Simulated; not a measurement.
# LiO: the cost of one run

Computed with an electronic-structure code (DFT PBE, scalar-relativistic, plane waves, PAW, unless a step's input says otherwise).

1 further run of the same task is left out (it didn't finish).

**1. The system as given**

It takes space group C2/m (No. 12, monoclinic). The conventional cell has a = 5.482 Å, b = 3.465 Å, c = 29.829 Å, α = 90.00°, β = 90.00°, γ = 90.00°. Li (site symmetry m) has 4 O at 1.91 to 2.01 Å as nearest neighbours. Around O (site symmetry m) lie 1 O at 1.53 Å and 4 Li at 1.91 to 2.01 Å.

Structure file:

```cif
data_structure
_symmetry_space_group_name_H-M 'C2/m'
_symmetry_Int_Tables_number 12
_cell_length_a 5.4816
_cell_length_b 3.4647
_cell_length_c 29.8293
_cell_angle_alpha 90.000
_cell_angle_beta 90.000
_cell_angle_gamma 90.000
_cell_volume 566.51
loop_
_atom_site_label
_atom_site_type_symbol
_atom_site_symmetry_multiplicity
_atom_site_Wyckoff_symbol
_atom_site_fract_x
_atom_site_fract_y
_atom_site_fract_z
_atom_site_occupancy
Li1 Li 4 i 0.71016 0.00000 0.97145 1
O1 O 4 i 0.05659 0.00000 0.97652 1
```

The cell was relaxed beforehand at this level, from a generated guess; it is a trial structure. At a tolerance of 0.02 Å it has layer group c2/m11 (No. 18); it has 2.37 Å²/atom, an uncorrected energy of -1.34 eV/atom over the elements.

It is a sheet, periodic along a and b, with vacuum along c; volumes and pressures of the box carry no meaning, and space groups named for it are those of the box.

**2. Static run: bands, density of states and charges**

input.yaml reads:

```yaml
crystal:
  lattice:
    - [6.479186639, -0.2560984327, 0.0]
    - [-1.7336628235, 2.9997358394, 0.0]
    - [0.0, 0.0, 29.82934192]
  atoms:
    - { symbol: Li, position: [0.2101771584, 0.7101958704, 0.2731648714] }
    - { symbol: Li, position: [0.7101769954, 0.710201361, 0.2731650644] }
    - { symbol: Li, position: [0.2898230046, 0.289798639, 0.3302676244] }
    - { symbol: Li, position: [0.7898228416, 0.2898041296, 0.3302678174] }
    - { symbol: O, position: [0.0566140335, 0.0566531169, 0.2782364707] }
    - { symbol: O, position: [0.5566136042, 0.056657586, 0.278236502] }
    - { symbol: O, position: [0.4433863958, -0.056657586, 0.3251961868] }
    - { symbol: O, position: [-0.0566140335, -0.0566531169, 0.3251962181] }
  periodic: [true, true, false]
basis:
  ecutwfc: 420
kpoints:
  mp_grid: { grid: [4, 8, 1] }
  band_path:
    path: [[0.0, 0.0, 0.0], [-0.69975014, 0.69975014, 0.0]]
    npoints: 14
hamiltonian:
  xc: pbe
scf:
  occupations: { method: gaussian, width: 0.02 }
  n_extra_bands: 20
output:
  forces: true
  stress: true
  eigenvalues: true
  populations: true
  dos: { projected: true, de: 0.02, nscf_kmesh: { grid: [6, 12, 1] } }
  bader: true
```

Run with:

```bash
$ dft run input.yaml --threads 1 --pin off --max-ram 2048MiB --backend cpu --events-out ev --progress --plain --runs-dir out
```

**Question.** How long does this run take on 1 thread of Arm Neoverse V2, shared host, and how much memory does it need?

About 2.3 min, with a peak of 0.87 GiB.
